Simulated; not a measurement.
# CH6O2Sn: rigid scan of one bond length in Python

The task is a rigid scan of one bond length, for CH6O2Sn.

Program: an electronic-structure code through its Python package. Level of theory: CAM-B3LYP/def2-SVP. These are calculated values, not measurements.

### 1 The system

Bond lengths: O1–C2 1.362 Å, C2–Sn3 2.117 Å, Sn3–O4 2.083 Å, O1–H5 1.058 Å, C2–H6 1.129 Å, C2–H7 1.113 Å, Sn3–H8 1.720 Å, Sn3–H9 1.801 Å, O4–H10 0.962 Å. Angles: O1–C2–Sn3 106.4°, O1–C2–H6 111.9°, O1–C2–H7 112.5°, Sn3–C2–H6 109.5°, Sn3–C2–H7 107.9°, H6–C2–H7 108.7°, C2–O1–H5 104.3°, C2–Sn3–O4 109.7°, C2–Sn3–H8 111.4°, C2–Sn3–H9 110.1°, O4–Sn3–H8 107.4°, O4–Sn3–H9 107.3°, H8–Sn3–H9 111.0°, Sn3–O4–H10 99.4°.

The script holds or builds the structure itself.

### 2 The script

Contents of scan_ch6o2sn.py:

```python
# -*- coding: utf-8 -*-
"""Stretching a bond of CH6O2Sn, the rest held rigid."""

import warnings

import dft as az
import matplotlib.pyplot as plt
import numpy as np

params = {
    "basis_set": "def2-SVP",
    "functional": "cam_b3lyp",
}

GEOMETRY = """
O    -1.97010    0.30890   -0.08250
C    -0.68570    0.66760   -0.35700
Sn    0.55080   -0.76780    0.58770
O     2.55240   -0.31710    0.22560
H    -2.55680    1.03850   -0.57460
H    -0.44170    1.69540    0.04200
H    -0.46190    0.64630   -1.44660
H     0.26070   -2.34740   -0.02880
H     0.30610   -0.71680    2.37100
H     2.52920   -0.25870   -0.73400
"""

warnings.simplefilter("ignore", az.DeckWarning)

molecule = az.Crystal.molecule()
for line in GEOMETRY.strip().splitlines():
    symbol, *xyz = line.split()
    molecule = molecule.atom(symbol, [float(v) for v in xyz])

symbols = [site.symbol for site in molecule.cartesian_sites]
start = np.array([site.position_ang for site in molecule.cartesian_sites])
axis = (start[4] - start[0]) / np.linalg.norm(start[4] - start[0])
moving = [4]
lengths, energies = [0.931, 0.973, 1.015, 1.058, 1.1, 1.142, 1.185, 1.248], []
for length in lengths:
    xyz = start.copy()
    xyz[moving] += (length - np.linalg.norm(start[4] - start[0])) * axis
    point = az.Crystal.molecule()
    for symbol, place in zip(symbols, xyz):
        point = point.atom(symbol, place.tolist())
    job = point.calculation().basis(gaussian=params["basis_set"]).functional(params["functional"])
    rep = job.run(threads=1).report
    energies.append(rep["free_energy_ev"])
    print(f"r = {length:6.3f} A  E = {energies[-1]:.5f} eV  <S^2> = {abs(rep['mean_field']['state']['spin_squared']):.3f}")

# quartic fit about the minimum
fit = np.polynomial.Polynomial.fit(lengths, np.array(energies) - min(energies), 4).convert()
roots = [r.real for r in fit.deriv().roots() if abs(r.imag) < 1e-9 and fit.deriv(2)(r.real) > 0]
r_e = min(roots, key=lambda r: abs(r - lengths[int(np.argmin(energies))]))
print(f"minimum of the fit at {r_e:.4f} A, force constant {fit.deriv(2)(r_e):.2f} eV/A^2")
plt.figure(figsize=(4.5, 3))
plt.plot(lengths, np.array(energies) - min(energies), "o-")
plt.xlabel("bond length (A)")
plt.ylabel("E - E(min) (eV)")
plt.tight_layout()
plt.savefig("scan.png", dpi=100)
```

### 3 Launch

Command:

```sh
$ python scan_ch6o2sn.py
```

The log of the run:

```text
r =  0.931 A  E = -11052.43475 eV  <S^2> = 0.000
r =  0.973 A  E = -11052.46593 eV  <S^2> = 0.000
r =  1.015 A  E = -11052.41105 eV  <S^2> = 0.000
r =  1.058 A  E = -11052.28928 eV  <S^2> = 0.000
r =  1.100 A  E = -11052.12397 eV  <S^2> = 0.000
r =  1.142 A  E = -11051.92632 eV  <S^2> = 0.000
r =  1.185 A  E = -11051.70117 eV  <S^2> = 0.000
r =  1.248 A  E = -11051.34675 eV  <S^2> = 0.000
minimum of the fit at 0.9655 A, force constant 50.40 eV/A^2
```

Run time: 26 s. Hardware: 1 thread of Arm Neoverse V1, shared host; peak memory 0.31 GiB.

### 4 The engine's runs

The 8 runs, in the order started:

```csv
run,distance (Å),energy from run 2 (eV),SCF cycles,CPU time (s)
1,0.93,0.0312,16,3.1
2,0.97,0.0000,16,3.1
3,1.01,0.0549,16,3.1
4,1.06,0.1767,16,3.1
5,1.10,0.3420,15,2.9
6,1.14,0.5396,15,3
7,1.19,0.7648,15,3
8,1.25,1.1192,16,3
```

### 5 Results

```
                        quantity     value
bond length at the fit's minimum  0.9655 Å
                   runs compared         8
                 range of energy  1.119 eV
      lowest point, distance (Å)      0.97
```

In words: The lowest point, at 0.97, lies inside the range. The ends stand 0.0312 and 1.12 eV above it. The distance scanned is the script's pair 0, 4. What to keep in mind:
- The rest of the molecule is held rigid at a force-field or estimated start geometry, and the basis set is modest; single-reference methods fail as a bond breaks.
- def2 sets replace the cores of elements past krypton by effective core potentials.
- The orbitals are restricted, so S² is zero by construction.
